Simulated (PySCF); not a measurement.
# C₅H₁₁AlFN: a tour of settings, part 3 of 3

PySCF 2.14.0. Atoms count from 0. The steps go on from the part before.

## Step 5: NMR shieldings: KT3/6-31++G**

Job settings and geometry (Å):

```
{"job": {"kind": "nmr", "xc": "KT3", "basis": "6-31++G**", "pop": true}, "charge": 0, "multiplicity": 1}
C      3.472466    -0.940045     0.614531
C      2.273478    -0.552312     0.237463
F      1.165466    -1.003066     1.043366
C      1.719583     0.350968    -0.770165
Al     0.208234     0.665234     0.590609
N     -1.500417     0.248696     0.228009
C     -2.476884     1.296823     0.449042
C     -2.112089    -0.970035    -0.266553
H      4.336707    -0.646953     0.048649
H      3.626561    -1.562042     1.477723
H      1.273176    -0.246738    -1.580247
H      2.501287     0.967149    -1.208015
H      0.499205     1.545026     1.813368
H     -2.977679     1.586492    -0.483107
H     -1.958984     2.168457     0.853744
H     -3.246647     0.985633     1.164153
H     -2.632200    -0.796928    -1.216809
H     -2.842548    -1.364450     0.450251
H     -1.338520    -1.722658    -0.423147
```

With the program's defaults for keys left out, this is: GIAO KT3/6-31++G** NMR shielding, non-relativistic, gas phase.

The program printed:

```text
coarse grid: 16024 points
cycle   1  E = -601.3824550879  dE =  6.666e-01  |g| = 7.777e-01  |ddm| = 5.408e+00
cycle   2  E = -601.0091840306  dE =  3.733e-01  |g| = 1.432e+00  |ddm| = 5.520e+00
cycle   3  E = -601.5095191398  dE = -5.003e-01  |g| = 3.171e-01  |ddm| = 4.203e+00
cycle   4  E = -601.5347145950  dE = -2.520e-02  |g| = 5.210e-02  |ddm| = 6.871e-01
cycle   5  E = -601.5352341940  dE = -5.196e-04  |g| = 2.583e-02  |ddm| = 1.483e-01
cycle   6  E = -601.5353622367  dE = -1.280e-04  |g| = 1.195e-02  |ddm| = 6.262e-02
cycle   7  E = -601.5353968495  dE = -3.461e-05  |g| = 3.267e-03  |ddm| = 2.445e-02
cycle   8  E = -601.5353995182  dE = -2.669e-06  |g| = 9.313e-04  |ddm| = 8.524e-03
final grid: 149624 points
cycle   9  E = -601.4122990916  dE = -1.289e-04  |g| = 1.103e-02  |ddm| = 2.902e-01
cycle  10  E = -601.4122221803  dE =  7.691e-05  |g| = 2.284e-02  |ddm| = 4.012e-02
cycle  11  E = -601.4123200450  dE = -9.786e-05  |g| = 1.833e-03  |ddm| = 3.097e-02
cycle  12  E = -601.4123208925  dE = -8.475e-07  |g| = 6.286e-04  |ddm| = 3.720e-03
cycle  13  E = -601.4123209902  dE = -9.769e-08  |g| = 1.640e-04  |ddm| = 1.755e-03
cycle  14  E = -601.4123209981  dE = -7.818e-09  |g| = 2.928e-05  |ddm| = 4.199e-04
cycle  15  E = -601.4123209983  dE = -2.390e-10  |g| = 7.788e-06  |ddm| = 1.132e-04
converged SCF energy = -601.4123209983

GIAO shielding tensors (ppm)
atom      isotropic    diamagn.    paramagn.     s11        s22        s33       span
  0 C      119.534     255.721    -136.187     44.428    145.708    168.466    124.038
  1 C       29.938     261.693    -231.755    -41.308     45.936     85.185    126.493
  2 F      251.577     508.292    -256.715    204.515    219.100    331.117    126.602
  3 C      172.907     257.882     -84.975    152.582    170.598    195.541     42.959
  4 Al     467.802     792.634    -324.831    429.285    475.954    498.168     68.884
  5 N      219.555     312.382     -92.827    178.510    226.723    253.432     74.922
  6 C      154.909     241.676     -86.768    128.387    145.153    191.186     62.799
  7 C      153.999     242.575     -88.576    128.224    141.606    192.167     63.943
  8 H       27.532      29.379      -1.847     25.312     26.321     30.962      5.650
  9 H       27.333      31.043      -3.710     24.089     25.605     32.305      8.216
 10 H       29.826      32.756      -2.929     26.876     28.270     34.332      7.455
 11 H       29.845      33.650      -3.805     25.885     28.689     34.959      9.074
 12 H       27.737      30.051      -2.314     23.942     26.235     33.033      9.091
 13 H       29.233      28.204       1.029     24.418     27.794     35.488     11.069
 14 H       28.547      28.502       0.044     23.980     27.684     33.976      9.997
 15 H       29.252      27.791       1.462     24.602     27.184     35.971     11.369
 16 H       29.134      28.598       0.536     24.704     27.166     35.532     10.828
 17 H       29.175      29.198      -0.023     24.640     27.353     35.533     10.893
 18 H       28.609      29.053      -0.443     23.823     28.438     33.567      9.745
```

Run time: 66 s. Hardware: 1 thread of Arm Neoverse V1, shared host; peak memory 0.83 GiB.

This run: δ C1 165.8, C0 76.2, C6 41.2, C3 22.8, H9 4.65, H8 4.46 ppm (means over like atoms).

## Step 6: NMR shieldings: SCAN/def2-SVPD

Same as in step 5 but for these lines:

```diff
@@ -1,2 +1,2 @@
-{"job": {"kind": "nmr", "xc": "KT3", "basis": "6-31++G**", "pop": true}, "charge": 0, "multiplicity": 1}
+{"job": {"kind": "nmr", "xc": "SCAN", "basis": "def2-SVPD", "pop": false, "gauge": [0, 0, 50], "scf": {"max_cycle": 86}}, "charge": 0, "multiplicity": 1}
 C      3.472466    -0.940045     0.614531
```

Level: common gauge origin SCAN/def2-SVPD NMR shielding, non-relativistic, gas phase.

The program printed:

```text
final grid: 149624 points
cycle   1  E = -593.5779500255  dE =  5.335e-01  |g| = 7.169e-01  |ddm| = 6.725e+00
cycle   2  E = -593.3793823043  dE =  1.986e-01  |g| = 1.130e+00  |ddm| = 2.585e+00
cycle   3  E = -593.6893352032  dE = -3.100e-01  |g| = 2.462e-01  |ddm| = 1.652e+00
cycle   4  E = -593.7043182229  dE = -1.498e-02  |g| = 4.619e-02  |ddm| = 3.945e-01
cycle   5  E = -593.7047553709  dE = -4.371e-04  |g| = 2.202e-02  |ddm| = 1.313e-01
cycle   6  E = -593.7048584935  dE = -1.031e-04  |g| = 1.006e-02  |ddm| = 5.099e-02
cycle   7  E = -593.7048856293  dE = -2.714e-05  |g| = 2.460e-03  |ddm| = 1.869e-02
cycle   8  E = -593.7048871006  dE = -1.471e-06  |g| = 7.401e-04  |ddm| = 6.013e-03
cycle   9  E = -593.7048872373  dE = -1.366e-07  |g| = 2.342e-04  |ddm| = 2.088e-03
cycle  10  E = -593.7048872494  dE = -1.210e-08  |g| = 8.270e-05  |ddm| = 4.561e-04
cycle  11  E = -593.7048872507  dE = -1.308e-09  |g| = 2.861e-05  |ddm| = 1.277e-04
cycle  12  E = -593.7048872509  dE = -1.733e-10  |g| = 7.487e-06  |ddm| = 5.433e-05
converged SCF energy = -593.7048872509

GIAO shielding tensors (ppm)
atom      isotropic    diamagn.    paramagn.     s11        s22        s33       span
  0 C      256.833     771.897    -515.064   -622.150    339.757   1052.891   1675.041
  1 C     -410.296    -261.098    -149.198  -1258.661   -527.523    555.296   1813.957
  2 F     1276.830    2497.697   -1220.867   -287.746   1784.223   2334.014   2621.761
  3 C     -947.391   -2074.023    1126.632  -1739.271  -1484.976    382.074   2121.345
  4 Al     655.020    1522.194    -867.174     10.056    589.063   1365.940   1355.884
  5 N      133.588     397.739    -264.150   -511.103     30.144    881.724   1392.827
  6 C      240.051     638.749    -398.698   -640.327    245.668   1114.810   1755.137
  7 C     -191.030    -553.667     362.636   -958.104   -391.755    776.768   1734.873
  8 H     -463.717   -1571.368    1107.651  -1397.497   -680.035    686.382   2083.879
  9 H      862.150    2773.763   -1911.613   -332.573   1251.945   1667.078   1999.651
 10 H    -1448.091   -4054.789    2606.698  -2294.302  -2202.633    152.661   2446.963
 11 H     -892.021   -2515.363    1623.342  -1866.642  -1347.791    538.371   2405.012
 12 H     1759.516    3238.193   -1478.677   -329.528   2627.181   2980.895   3310.423
 13 H     -775.393   -2728.964    1953.572  -1565.015  -1201.353    440.190   2005.206
 14 H      457.412    1491.950   -1034.538   -640.591    639.061   1373.766   2014.356
 15 H      682.400    2382.516   -1700.115   -461.992    986.998   1522.195   1984.188
 16 H     -989.662   -3439.639    2449.977  -1748.213  -1502.110    281.337   2029.550
 17 H      476.877    1751.539   -1274.662   -609.313    692.869   1347.075   1956.388
 18 H     -350.322   -1016.666     666.344  -1173.731   -596.674    719.440   1893.171
```

It took 69 s on 1 thread of Arm Neoverse V1, shared host; peak memory 0.89 GiB.

It converged, yet the result is unsound: a common gauge origin replaces GIAOs, so the shieldings depend on where the origin lies. Its shieldings differ from those of step 3 (OLYP/pcSseg-0) by up to 1731 ppm (H12).

## Step 7: Comparing the runs: NMR shifts

Shifts (ppm) of some atoms, chosen among heavy atoms and hydrogens apart, means over like atoms, with basis size and wall time:

```tsv
run	C1	C0	C6	H9	H12	F2	N5	functions	time
OLYP/pcSseg-0	186.0	94.3	44.1	4.96	4.76	-122.6	39.4	98	25 s
KT3/6-31++G**	165.8	76.2	41.2	4.65	4.25	-90.5	49.5	214	66 s
```

## Step 8: What came out

This closing draws on all 3 parts.

```
                                                               quantity                                            value
                                         lowest singlet (PBE0/def2-SVP)                      4.86 eV (255 nm), f = 0.059
                               brightest single state of those computed                      state 4, 6.38 eV, f = 0.126
                                                         lowest triplet                                          4.27 eV
                                  surface potential, least and greatest                               -0.84 V and 1.13 V
¹³C shifts against TMS (OLYP/pcSseg-0, means over atoms taken as alike)                      186.0, 94.3, 44.1, 23.8 ppm
 ¹H shifts against TMS (OLYP/pcSseg-0, means over atoms taken as alike)                 4.96, 4.76, 4.53, 2.79, 2.14 ppm
                               ¹⁹F shifts against CFCl3 (OLYP/pcSseg-0)                                       -122.6 ppm
                                 ¹⁵N shifts against NH3 (OLYP/pcSseg-0)                                         39.4 ppm
                                       shieldings of Al (OLYP/pcSseg-0)                                    Al4 411.8 ppm
                            largest coupling of the table (PBE0/6-31G*)                       ¹J(Al,H) Al4–H12, 263.9 Hz
                                               range of the shift of F2                              -122.6 to -90.5 ppm
                                          property runs in this session  5, of which 0 failed and 1 gave unsound results
```

In words: Single values in the summary come from the first run of each kind that ended normally (PBE0/def2-SVP; OLYP/pcSseg-0; PBE0/6-31G*), which need not be the best level. The first singlet state (HOMO→LUMO 0.96) lies at 4.86 eV and is bright; of the 6 states computed, the strongest absorption comes from state 4 at 6.38 eV. The lowest triplet lies 0.60 eV below the lowest singlet. States above −ε(HOMO) lie where TDDFT describes them poorly and they hang on the basis; the brightest is among them. At OLYP/pcSseg-0: Shielding is most anisotropic at F2 (span 170 ppm, paramagnetic term -215 ppm). In the run at PBE0/6-31G*, the largest coupling of the table is Al4–H12, 263.9 Hz, of which the Fermi-contact term gives 264.6 Hz. Couplings across rotatable bonds belong to this one conformer; where others are populated, the observed values are averages. Among the atoms with a shift in every run: Across the 2 runs the shift of F2 moves most, between -122.6 (OLYP/pcSseg-0) and -90.5 ppm (KT3/6-31++G**). Part of that comes from the computed reference. Couplings from bases without tight functions are rough.
